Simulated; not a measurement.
CH₅AlSeSi, SMILES [AlH2][CH]1[SiH2][Se]1, a ladder of methods at one geometry

Computed with the program's Python interface.

Run as a notebook:

In [1]:
```python
import dft
```

In [2]:
```python
GEOMETRY = """
Al   -0.23770    1.51150   -0.60850
C     0.46460   -0.28780   -0.53460
Si    0.07720   -1.13700    1.02600
Se   -0.74490   -1.61560   -1.05220
H    -0.55200    2.23310   -2.05550
H    -0.71950    2.31820    0.72220
H     1.51220   -0.48170   -0.92520
H     1.14360   -2.12460    1.43980
H    -0.85510   -0.46230    1.97090
"""
```

In [3]:
```python
geometry = dft.Crystal.molecule()
for line in GEOMETRY.strip().splitlines():
    symbol, *xyz = line.split()
    geometry = geometry.atom(symbol, [float(v) for v in xyz])
```

In [4]:
```python
calc = geometry.calculation().basis(gaussian="def2-SVP")
```

In [5]:
```python
methods = ["mp2", "ccsd", "ccsd_t"]
batch = dft.Session.batch([calc.correlation(m).input() for m in methods])
reports = sorted(batch.plan().execute().molecular_reports, key=lambda each: each["member"])
print(f"Hartree-Fock reference {reports[0]['reference_energy_ev'] / 27.211386246:.6f} Ha")
best = reports[-1]["free_energy_ev"] - reports[-1]["reference_energy_ev"]
for method, each in zip(methods, reports):
    gained = each["free_energy_ev"] - each["reference_energy_ev"]
    print(f"{method:8s} total {each['free_energy_ev'] / 27.211386246:.6f} Ha  correlation {gained:9.4f} eV  ({100 * gained / best:.1f} % of the last)")
```
```text
Hartree-Fock reference -2970.939756 Ha
mp2      total -2971.474597 Ha  correlation  -14.5538 eV  (90.3 % of the last)
ccsd     total -2971.513206 Ha  correlation  -15.6044 eV  (96.8 % of the last)
ccsd_t   total -2971.532105 Ha  correlation  -16.1186 eV  (100.0 % of the last)
```

Notes:
- Total energies depend on the basis set; only differences at equal settings carry meaning.
- The geometry is a force-field or estimated start, not a minimum of this method, and the basis set is short of its limit. A lower total doesn't mark the better method: functionals have no common bound, and MP2 and coupled cluster aren't variational.
- Inner cores stay frozen; a filled d shell under the valence of the heavier atoms is correlated with it.

Time and hardware: the run behind this (9 atoms in its input) took 28 s (wall time) on one thread of Arm Neoverse V1. The host was shared with other jobs. The program was a development build.
